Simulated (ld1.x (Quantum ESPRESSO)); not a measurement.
# A TM potential for Cm, from input to tests, part 2 of 2

Task: generate the file, and judge it by its errors in other configurations, its logarithmic derivatives, its ghosts and its cutoff.

ld1.x (Quantum ESPRESSO) 7.5; LDA (PZ), fully relativistic. Step numbers count through all parts.

## 3. Testing the new file in other configurations

File Cm.test.in:

```
 &input
   title='Cm', zed=96., rel=2, dft='PZ', iswitch=2,
   config='[Rn] 5f7 6d1 7s2 7p0', rel_dist='average'
 /
 &test
   file_pseudo='Cm.UPF', nconf=8,
   configts(1)='5f7 6p6 6d1 7s2 7p0',
   configts(2)='5f7 6p6 6d1 7s1 7p0',
   configts(3)='5f7 6p6 6d1 7s0 7p0',
   configts(4)='5f7 6p6 6d0 7s0 7p0',
   configts(5)='5f7 6p6 6d1 7s0 7p1',
   configts(6)='5f7 6p6 6d1 7s1.5 7p0',
   configts(7)='5f7 6p5 6d1 7s2 7p0',
   configts(8)='5f8 6p6 6d0 7s2 7p0'
 /
```

Command:

```
$ ld1.x < Cm.test.in > Cm.test.out
```

Cm.test.out, the pseudopotential blocks, each with the warnings that came before it:

```text
     ---------------------- Testing the pseudopotential ----------------------

     Cm
     dirac relativistic calculation

     atomic number is 96.00   valence charge is 16.00
     dft =PZ   lsd =0 sic =0 latt =0  beta=0.20 tr2=1.0E-14
     mesh =1295 r(mesh) = 100.54967 xmin = -7.00 dx = 0.01250

     n l  j  nl             e AE (Ry)       e PS (Ry)    De AE-PS (Ry)
     4 3 2.5 5F   1( 3.00)       -0.55422       -0.55414       -0.00008
     4 3 3.5 5F   1( 4.00)       -0.45144       -0.45146        0.00003
     2 1 0.5 6P   1( 2.00)       -2.59041       -2.59041       -0.00000
     2 1 1.5 6P   1( 4.00)       -1.71124       -1.71124       -0.00000
     3 2 1.5 6D   1( 0.40)       -0.18807       -0.16128       -0.02679  !
     3 2 2.5 6D   1( 0.60)       -0.14538       -0.16128        0.01590  !
     1 0 0.5 7S   1( 2.00)       -0.34658       -0.34657       -0.00000
     3 1 0.5 7P   1( 0.00)       -0.12746       -0.13387        0.00642  !
     3 1 1.5 7P   1( 0.00)       -0.07611       -0.07889        0.00278

     eps = 7.4E-15  iter = 21

     Etot =  -62701.835570 Ry,  -31350.917785 Ha, -853101.933016 eV
     Etotps =  -248.948685 Ry,    -124.474342 Ha,   -3387.119411 eV

     Ekin =     118.596632 Ry,      59.298316 Ha,    1613.589378 eV
     Encl =    -288.891683 Ry,    -144.445842 Ha,   -3930.571586 eV
     Ehrt =     134.045853 Ry,      67.022926 Ha,    1823.786735 eV
     Ecxc =    -127.415488 Ry,     -63.707744 Ha,   -1733.576030 eV
     (Ecc =    -101.231198 Ry,     -50.615599 Ha,   -1377.320614 eV)
     Epseu=     -85.283998 Ry,     -42.641999 Ha,   -1160.347908 eV

     ---------------------- End of pseudopotential test ----------------------

     Warning: n=2, l=1 expected 0 nodes, found 1
     Warning: n=4, l=3 expected 0 nodes, found 1
     ---------------------- Testing the pseudopotential ----------------------

     Cm
     dirac relativistic calculation

     atomic number is 96.00   valence charge is 16.00
     dft =PZ   lsd =0 sic =0 latt =0  beta=0.20 tr2=1.0E-14
     mesh =1295 r(mesh) = 100.54967 xmin = -7.00 dx = 0.01250

     n l  j  nl             e AE (Ry)       e PS (Ry)    De AE-PS (Ry)
     4 3 2.5 5F   1( 3.00)       -1.03078       -1.04666        0.01588  !
     4 3 3.5 5F   1( 4.00)       -0.92770       -0.94321        0.01551  !
     2 1 0.5 6P   1( 2.00)       -3.06819       -3.08019        0.01199  !
     2 1 1.5 6P   1( 4.00)       -2.18716       -2.19694        0.00977  !
     3 2 1.5 6D   1( 0.40)       -0.62735       -0.60015       -0.02720  !
     3 2 2.5 6D   1( 0.60)       -0.57578       -0.60015        0.02438  !
     1 0 0.5 7S   1( 1.00)       -0.74869       -0.75069        0.00200
     3 1 0.5 7P   1( 0.00)       -0.48046       -0.49560        0.01514  !
     3 1 1.5 7P   1( 0.00)       -0.39385       -0.40353        0.00968  !

     eps = 5.4E-15  iter = 10

     Etot =  -62701.292304 Ry,  -31350.646152 Ha, -853094.541507 eV
     Etotps =  -248.403515 Ry,    -124.201757 Ha,   -3379.701993 eV
     dEtot_ae =       0.543266 Ry
     dEtot_ps =       0.545170 Ry,   Delta E=      -0.001904 Ry

     Ekin =     119.216550 Ry,      59.608275 Ha,    1622.023800 eV
     Encl =    -281.070421 Ry,    -140.535210 Ha,   -3824.157890 eV
     Ehrt =     126.536410 Ry,      63.268205 Ha,    1721.615559 eV
     Ecxc =    -127.022971 Ry,     -63.511485 Ha,   -1728.235560 eV
     (Ecc =    -101.231198 Ry,     -50.615599 Ha,   -1377.320614 eV)
     Epseu=     -86.063083 Ry,     -43.031542 Ha,   -1170.947902 eV

     ---------------------- End of pseudopotential test ----------------------

     ---------------------- Testing the pseudopotential ----------------------

     Cm
     dirac relativistic calculation

     atomic number is 96.00   valence charge is 16.00
     dft =PZ   lsd =0 sic =0 latt =0  beta=0.20 tr2=1.0E-14
     mesh =1295 r(mesh) = 100.54967 xmin = -7.00 dx = 0.01250

     n l  j  nl             e AE (Ry)       e PS (Ry)    De AE-PS (Ry)
     4 3 2.5 5F   1( 3.00)       -1.57872       -1.57979        0.00107
     4 3 3.5 5F   1( 4.00)       -1.47509       -1.47611        0.00103
     2 1 0.5 6P   1( 2.00)       -3.61725       -3.61696       -0.00030
     2 1 1.5 6P   1( 4.00)       -2.73150       -2.73135       -0.00016
     3 2 1.5 6D   1( 0.40)       -1.12402       -1.08648       -0.03754  !
     3 2 2.5 6D   1( 0.60)       -1.06327       -1.08648        0.02321  !
     1 0 0.5 7S   1( 0.00)       -1.18685       -1.18206       -0.00478
     3 1 0.5 7P   1( 0.00)       -0.86947       -0.89112        0.02165  !
     3 1 1.5 7P   1( 0.00)       -0.74722       -0.76332        0.01610  !

     eps = 2.2E-15  iter = 11

     Etot =  -62700.326011 Ry,  -31350.163005 Ha, -853081.394415 eV
     Etotps =  -247.437769 Ry,    -123.718885 Ha,   -3366.562358 eV
     dEtot_ae =       1.509559 Ry
     dEtot_ps =       1.510915 Ry,   Delta E=      -0.001356 Ry

     Ekin =     119.450356 Ry,      59.725178 Ha,    1625.204889 eV
     Encl =    -272.440715 Ry,    -136.220358 Ha,   -3706.744766 eV
     Ehrt =     118.785864 Ry,      59.392932 Ha,    1616.164016 eV
     Ecxc =    -126.685729 Ry,     -63.342864 Ha,   -1723.647152 eV
     (Ecc =    -101.231198 Ry,     -50.615599 Ha,   -1377.320614 eV)
     Epseu=     -86.547546 Ry,     -43.273773 Ha,   -1177.539345 eV

     ---------------------- End of pseudopotential test ----------------------

     ---------------------- Testing the pseudopotential ----------------------

     Cm
     dirac relativistic calculation

     atomic number is 96.00   valence charge is 16.00
     dft =PZ   lsd =0 sic =0 latt =0  beta=0.20 tr2=1.0E-14
     mesh =1295 r(mesh) = 100.54967 xmin = -7.00 dx = 0.01250

     n l  j  nl             e AE (Ry)       e PS (Ry)    De AE-PS (Ry)
     4 3 2.5 5F   1( 3.00)       -2.31514       -2.30492       -0.01023  !
     4 3 3.5 5F   1( 4.00)       -2.21013       -2.20031       -0.00982  !
     2 1 0.5 6P   1( 2.00)       -4.35205       -4.34412       -0.00793  !
     2 1 1.5 6P   1( 4.00)       -3.44890       -3.44369       -0.00521  !
     3 2 1.5 6D   1( 0.00)       -1.75826       -1.70761       -0.05064  !
     3 2 2.5 6D   1( 0.00)       -1.68418       -1.70761        0.02343  !
     1 0 0.5 7S   1( 0.00)       -1.71713       -1.69634       -0.02078  !
     3 1 0.5 7P   1( 0.00)       -1.33958       -1.37417        0.03459  !
     3 1 1.5 7P   1( 0.00)       -1.17210       -1.20387        0.03177  !

     eps = 9.1E-15  iter =  9

     Etot =  -62698.930671 Ry,  -31349.465336 Ha, -853062.409850 eV
     Etotps =  -246.045648 Ry,    -123.022824 Ha,   -3347.621574 eV
     dEtot_ae =       2.904899 Ry
     dEtot_ps =       2.903037 Ry,   Delta E=       0.001862 Ry

     Ekin =     119.051745 Ry,      59.525873 Ha,    1619.781508 eV
     Encl =    -260.416689 Ry,    -130.208345 Ha,   -3543.149557 eV
     Ehrt =     108.925413 Ry,      54.462706 Ha,    1482.005741 eV
     Ecxc =    -126.149313 Ry,     -63.074656 Ha,   -1716.348838 eV
     (Ecc =    -101.231198 Ry,     -50.615599 Ha,   -1377.320614 eV)
     Epseu=     -87.456803 Ry,     -43.728402 Ha,   -1189.910428 eV

     ---------------------- End of pseudopotential test ----------------------

     ---------------------- Testing the pseudopotential ----------------------

     Cm
     dirac relativistic calculation

     atomic number is 96.00   valence charge is 16.00
     dft =PZ   lsd =0 sic =0 latt =0  beta=0.20 tr2=1.0E-14
     mesh =1295 r(mesh) = 100.54967 xmin = -7.00 dx = 0.01250

     n l  j  nl             e AE (Ry)       e PS (Ry)    De AE-PS (Ry)
     4 3 2.5 5F   1( 3.00)       -1.13693       -1.12362       -0.01331  !
     4 3 3.5 5F   1( 4.00)       -1.03358       -1.02041       -0.01316  !
     2 1 0.5 6P   1( 2.00)       -3.17511       -3.16186       -0.01326  !
     2 1 1.5 6P   1( 4.00)       -2.29134       -2.27937       -0.01198  !
     3 2 1.5 6D   1( 0.40)       -0.71122       -0.66953       -0.04169  !
     3 2 2.5 6D   1( 0.60)       -0.65652       -0.66953        0.01301  !
     1 0 0.5 7S   1( 0.00)       -0.81422       -0.80688       -0.00734  !
     3 1 0.5 7P   1( 0.33)       -0.53871       -0.54763        0.00892  !
     3 1 1.5 7P   1( 0.67)       -0.44918       -0.45329        0.00410

     eps = 7.6E-15  iter = 11

     Etot =  -62700.962506 Ry,  -31350.481253 Ha, -853090.054367 eV
     Etotps =  -248.084799 Ry,    -124.042400 Ha,   -3375.365650 eV
     dEtot_ae =       0.873065 Ry
     dEtot_ps =       0.863885 Ry,   Delta E=       0.009179 Ry

     Ekin =     119.526680 Ry,      59.763340 Ha,    1626.243330 eV
     Encl =    -279.722849 Ry,    -139.861424 Ha,   -3805.823236 eV
     Ehrt =     125.352365 Ry,      62.676183 Ha,    1705.505815 eV
     Ecxc =    -126.958539 Ry,     -63.479269 Ha,   -1727.358916 eV
     (Ecc =    -101.231198 Ry,     -50.615599 Ha,   -1377.320614 eV)
     Epseu=     -86.282458 Ry,     -43.141229 Ha,   -1173.932642 eV

     ---------------------- End of pseudopotential test ----------------------

     ---------------------- Testing the pseudopotential ----------------------

     Cm
     dirac relativistic calculation

     atomic number is 96.00   valence charge is 16.00
     dft =PZ   lsd =0 sic =0 latt =0  beta=0.20 tr2=1.0E-14
     mesh =1295 r(mesh) = 100.54967 xmin = -7.00 dx = 0.01250

     n l  j  nl             e AE (Ry)       e PS (Ry)    De AE-PS (Ry)
     4 3 2.5 5F   1( 3.00)       -0.78182       -0.79692        0.01510  !
     4 3 3.5 5F   1( 4.00)       -0.67892       -0.69367        0.01475  !
     2 1 0.5 6P   1( 2.00)       -2.81860       -2.83009        0.01149  !
     2 1 1.5 6P   1( 4.00)       -1.93884       -1.94805        0.00922  !
     3 2 1.5 6D   1( 0.40)       -0.39872       -0.37329       -0.02542  !
     3 2 2.5 6D   1( 0.60)       -0.35150       -0.37329        0.02179  !
     1 0 0.5 7S   1( 1.50)       -0.54112       -0.54337        0.00225
     3 1 0.5 7P   1( 0.00)       -0.29691       -0.30798        0.01107  !
     3 1 1.5 7P   1( 0.00)       -0.22756       -0.23375        0.00619  !

     eps = 1.5E-16  iter = 10

     Etot =  -62701.614287 Ry,  -31350.807143 Ha, -853098.922302 eV
     Etotps =  -248.726642 Ry,    -124.363321 Ha,   -3384.098357 eV
     dEtot_ae =       0.221283 Ry
     dEtot_ps =       0.222043 Ry,   Delta E=      -0.000760 Ry

     Ekin =     119.026684 Ry,      59.513342 Ha,    1619.440538 eV
     Encl =    -285.074638 Ry,    -142.537319 Ha,   -3878.638037 eV
     Ehrt =     130.317487 Ry,      65.158744 Ha,    1773.059740 eV
     Ecxc =    -127.203948 Ry,     -63.601974 Ha,   -1730.697882 eV
     (Ecc =    -101.231198 Ry,     -50.615599 Ha,   -1377.320614 eV)
     Epseu=     -85.792227 Ry,     -42.896114 Ha,   -1167.262716 eV

     ---------------------- End of pseudopotential test ----------------------

     ---------------------- Testing the pseudopotential ----------------------

     Cm
     dirac relativistic calculation

     atomic number is 96.00   valence charge is 16.00
     dft =PZ   lsd =0 sic =0 latt =0  beta=0.20 tr2=1.0E-14
     mesh =1295 r(mesh) = 100.54967 xmin = -7.00 dx = 0.01250

     n l  j  nl             e AE (Ry)       e PS (Ry)    De AE-PS (Ry)
     4 3 2.5 5F   1( 3.00)       -1.31290       -1.38330        0.07040  !
     4 3 3.5 5F   1( 4.00)       -1.20692       -1.27573        0.06881  !
     2 1 0.5 6P   1( 1.67)       -3.33004       -3.38586        0.05581  !
     2 1 1.5 6P   1( 3.33)       -2.41885       -2.46580        0.04695  !
     3 2 1.5 6D   1( 0.40)       -0.77264       -0.75194       -0.02070  !
     3 2 2.5 6D   1( 0.60)       -0.70986       -0.75194        0.04208  !
     1 0 0.5 7S   1( 2.00)       -0.83528       -0.83429       -0.00100
     3 1 0.5 7P   1( 0.00)       -0.53974       -0.56975        0.03001  !
     3 1 1.5 7P   1( 0.00)       -0.43796       -0.46116        0.02320  !

     eps = 9.9E-15  iter = 13

     Etot =  -62699.482863 Ry,  -31349.741431 Ha, -853069.922799 eV
     Etotps =  -246.565760 Ry,    -123.282880 Ha,   -3354.698069 eV
     dEtot_ae =       2.352708 Ry
     dEtot_ps =       2.382925 Ry,   Delta E=      -0.030217 Ry

     Ekin =     121.090478 Ry,      60.545239 Ha,    1647.519880 eV
     Encl =    -275.762033 Ry,    -137.881017 Ha,   -3751.933597 eV
     Ehrt =     122.265339 Ry,      61.132670 Ha,    1663.504687 eV
     Ecxc =    -126.480262 Ry,     -63.240131 Ha,   -1720.851635 eV
     (Ecc =    -101.231198 Ry,     -50.615599 Ha,   -1377.320614 eV)
     Epseu=     -87.679282 Ry,     -43.839641 Ha,   -1192.937403 eV

     ---------------------- End of pseudopotential test ----------------------

     BEWARE! Errors in PS-KS equations
     Warning: n=1, l=0 expected 0 nodes, found 1
     Warning: n=3, l=1 expected 1 nodes, found 5
     ---------------------- Testing the pseudopotential ----------------------

     Cm
     dirac relativistic calculation

     atomic number is 96.00   valence charge is 16.00
     dft =PZ   lsd =0 sic =0 latt =0  beta=0.20 tr2=1.0E-14
     mesh =1295 r(mesh) = 100.54967 xmin = -7.00 dx = 0.01250

     n l  j  nl             e AE (Ry)       e PS (Ry)    De AE-PS (Ry)
     4 3 2.5 5F   1( 3.43)       -0.28410       -0.01924       -0.26486  !
     4 3 3.5 5F   1( 4.57)       -0.18836       -0.01175       -0.17661  !
     2 1 0.5 6P   1( 2.00)       -2.37260       -0.69078       -1.68182  !
     2 1 1.5 6P   1( 4.00)       -1.53327       -0.30285       -1.23042  !
     3 2 1.5 6D   1( 0.00)       -0.11140       -0.03342       -0.07798  !
     3 2 2.5 6D   1( 0.00)       -0.08032       -0.02410       -0.05623  !
     1 0 0.5 7S   1( 2.00)       -0.30295       -0.22365       -0.07930  !
     3 1 0.5 7P   1( 0.00)       -0.10570       -0.10570        0.00000
     3 1 1.5 7P   1( 0.00)       -0.06270       -0.06270        0.00000

     eps = 2.3E-20  iter = 18

     Etot =  -62702.068781 Ry,  -31351.034390 Ha, -853105.106009 eV
     Etotps =  -104.391176 Ry,     -52.195588 Ha,   -1420.314303 eV
     dEtot_ae =      -0.233211 Ry
     dEtot_ps =     144.557509 Ry,   Delta E=    -144.790720 Ry

     Ekin =      -3.159978 Ry,      -1.579989 Ha,     -42.993689 eV
     Encl =       0.000000 Ry,       0.000000 Ha,       0.000000 eV
     Ehrt =       0.000000 Ry,       0.000000 Ha,       0.000000 eV
     Ecxc =    -101.231198 Ry,     -50.615599 Ha,   -1377.320614 eV
     (Ecc =    -101.231198 Ry,     -50.615599 Ha,   -1377.320614 eV)

     ---------------------- End of pseudopotential test ----------------------
```

1 test gave no usable energy difference (5f8 6p6 6d0 7s2 7p0).

Excitation and ionisation energies from 5f7 6p6 6d1 7s2 7p0, with the error of the potential. A star marks tests that logged a warning.

```csv
valence configuration,charge,ΔE all-electron (eV),error AE − PS (meV)
5f7 6p6 6d1 7s1 7p0 *,+1,7.392,-26
5f7 6p6 6d1 7s0 7p0,+2,20.539,-18
5f7 6p6 6d0 7s0 7p0,+3,39.523,+25
5f7 6p6 6d1 7s0 7p1,+1,11.879,+125
5f7 6p6 6d1 7s1.5 7p0,+0.5,3.011,-10
5f7 6p5 6d1 7s2 7p0,+1,32.010,-411
```

## 4. Does it scatter like the atom?

Taken from the files of the generation run. The phase is arctan(r·u′/u) with u = r·R, unwrapped, with energies in Ry. A pole is an energy at which the radial function vanishes at the test radius. The pseudo phase is shifted by a multiple of π to meet the all-electron one at the reference energy. Levels narrower than the energy grid can be missing from the poles. Where the grid stepped over a known ghost or core level, its pole and its step of π were put in at the level's energy. n/a: a narrow level or a reset projector energy made the automatic matching unsafe. The last column is the largest difference on the grid between −1 and +1 Ry.

| channel | radius (bohr) | reference (Ry) | poles AE | poles PS | window around the reference with phases within 0.05 rad (Ry) | largest difference near zero (rad) |
| --- | --- | --- | --- | --- | --- | --- |
| s | 4.45 | -0.35 | 0.07, 3.00 | -0.46, 0.10, 3.58 | -0.4 to 0.7 | 3.135 |
| p1/2 | 4.45 | -2.59 | 0.59, 3.69 | 0.51, 3.49 | n/a | n/a |
| p3/2 | 4.45 | -1.71 | 0.95, 4.30 | 0.84, 3.78 | n/a | n/a |
| d3/2 | 4.45 | -0.19 | -0.04, 2.13 | 0.01, 2.24 | not even at the reference energy | 0.337 |
| d5/2 | 4.45 | -0.15 | 0.04, 2.24 | 0.01, 2.24 | not even at the reference energy | 0.188 |
| f5/2 | 4.45 | -0.55 | 1.54, 4.25 | 1.57, 4.58 | below 0.5 | 0.055 |
| f7/2 | 4.45 | -0.45 | 1.57, 4.29 | 1.59, 4.62 | n/a | n/a |

Phases (rad) along the scan:

```csv
E (Ry),s AE,s PS,p3/2 AE,p3/2 PS
-4.00,1.452,4.593,1.454,1.454
-3.52,1.443,4.584,1.445,1.445
-3.04,1.431,4.573,1.434,1.434
-2.56,1.416,4.557,1.420,1.420
-2.08,1.394,4.535,1.397,1.397
-1.60,1.357,4.498,-1.741,-1.740
-1.12,1.281,4.420,-1.806,-1.806
-0.64,0.918,4.032,-1.913,-1.912
-0.16,-1.403,-1.394,-2.396,-2.420
0.32,-1.669,-1.648,-4.356,-4.405
0.80,-1.852,-1.786,-4.670,-4.700
1.28,-2.737,-2.112,-4.785,-4.829
1.76,-4.389,-3.929,-4.908,-5.050
2.24,-4.602,-4.493,-5.341,-6.918
2.72,-4.681,-4.618,-7.395,-7.664
3.20,-4.732,-4.679,-7.706,-7.785
3.68,-4.781,-4.720,-7.794,-7.844
4.16,-4.850,-4.758,-7.843,-7.890
4.64,-5.028,-4.805,-7.881,-7.943
```

## 5. Cutoff and ghost test in a Bessel basis

A separate test, outside the generator: the pseudo-atom's Hamiltonian at the reference potential is diagonalised in spherical Bessel functions j_l(qr) that vanish at 20 bohr, with q² up to the cutoff.

All-electron valence levels (Ry): 7s -0.3466, 6p1/2 -2.5904, 7p1/2 -0.1275, 6p3/2 -1.7112, 7p3/2 -0.0761, 5f5/2 -0.5542, 5f7/2 -0.4514, 6d3/2 -0.1881, 6d5/2 -0.1454. The lowest levels of each channel (Ry) by cutoff; the last column sums, over occupied levels, occupation times the distance from the level at 400 Ry. A positive value at high cutoff is not a bound level.

```
cutoff (Ry)     s #1     s #2  p1/2 #1  p1/2 #2  p3/2 #1  p3/2 #2  f5/2 #1  f7/2 #1  d3/2 #1  d5/2 #1  Σ f·Δε (mRy)
          8  -0.3782  -0.2318  -2.4427  -0.1144  -1.6931  -0.0744   0.0986   0.0986  -0.1562  -0.1562        4595.2
         15  -0.4535  -0.3445  -2.5892  -0.1333  -1.7108  -0.0783   0.0985   0.0985  -0.1611  -0.1611        4165.7
         21  -0.4548  -0.3450  -2.5901  -0.1334  -1.7112  -0.0783   0.0985   0.0985  -0.1611  -0.1611        4161.6
         35  -0.4562  -0.3455  -2.5904  -0.1334  -1.7112  -0.0783   0.0985   0.0985  -0.1611  -0.1611        4159.4
         45  -0.4574  -0.3460  -2.5904  -0.1334  -1.7112  -0.0783   0.0984   0.0984  -0.1611  -0.1611        4157.9
         60  -0.4580  -0.3462  -2.5904  -0.1334  -1.7112  -0.0783   0.0933   0.0951  -0.1611  -0.1611        4128.7
         80  -0.4582  -0.3463  -2.5904  -0.1334  -1.7112  -0.0783  -0.3706  -0.2984  -0.1611  -0.1611        1162.9
        110  -0.4582  -0.3463  -2.5904  -0.1334  -1.7112  -0.0783  -0.5403  -0.4407  -0.1611  -0.1611          84.3
        140  -0.4583  -0.3463  -2.5904  -0.1334  -1.7112  -0.0783  -0.5536  -0.4511  -0.1611  -0.1611           3.4
        160  -0.4583  -0.3463  -2.5904  -0.1334  -1.7112  -0.0783  -0.5540  -0.4514  -0.1611  -0.1611           0.7
        200  -0.4583  -0.3463  -2.5904  -0.1334  -1.7112  -0.0783  -0.5541  -0.4514  -0.1611  -0.1611           0.5
        400  -0.4583  -0.3463  -2.5904  -0.1334  -1.7112  -0.0783  -0.5541  -0.4515  -0.1611  -0.1611           0.0
```

The sum stays within 10 mRy from 140 Ry and within 1 mRy from 160 Ry. The sum leaves out empty levels, which can need more. Ghost test: ghost state, bound below the all-electron valence or empty levels of the same l: s at -6.2 eV.

## 6. What came out

What follows sums up all 2 parts.

| quantity | value |
| --- | --- |
| cutoffs for 10 and 1 mRy, occupied levels | 140 Ry and 160 Ry |
| bound ghosts | s at -6.24 eV |
| largest miss of a reference level | 364 meV (6d) |
| largest test error (AE − PS) | -411 meV, for 5f7 6p5 6d1 7s2 7p0 (1 test unsolved) |
| largest phase difference near zero energy, channels read | 3.135 rad |

**Reading.** A bound ghost (s) makes it unfit for use: electrons can fall into a state that the atom doesn't have. Already in the reference configuration the 6d level is off by 364 meV: its channel is the local one, which carries no spin-orbit splitting. By total energies transferability is poor: the largest error is 411 meV on 32.0 eV, for 5f7 6p5 6d1 7s2 7p0. Of the tests 1 gave no usable energy difference, which is a warning in itself. The potential is very hard: the looser tolerance needs 140 Ry. The slowest occupied level is 5f: taken alone it needs 140 Ry to come within 1 mRy, against 35 Ry for 7s. Of the channels read, s scatters worst near zero energy, by up to 3.14 rad. A step near π is an extra or missing state, not a misfit of shape. The pseudo curves have a pole with no partner nearby in the atom's: s at -0.46 Ry.

Time and hardware: the run behind this took 3.8 s of wall time on one thread (processor not recorded).
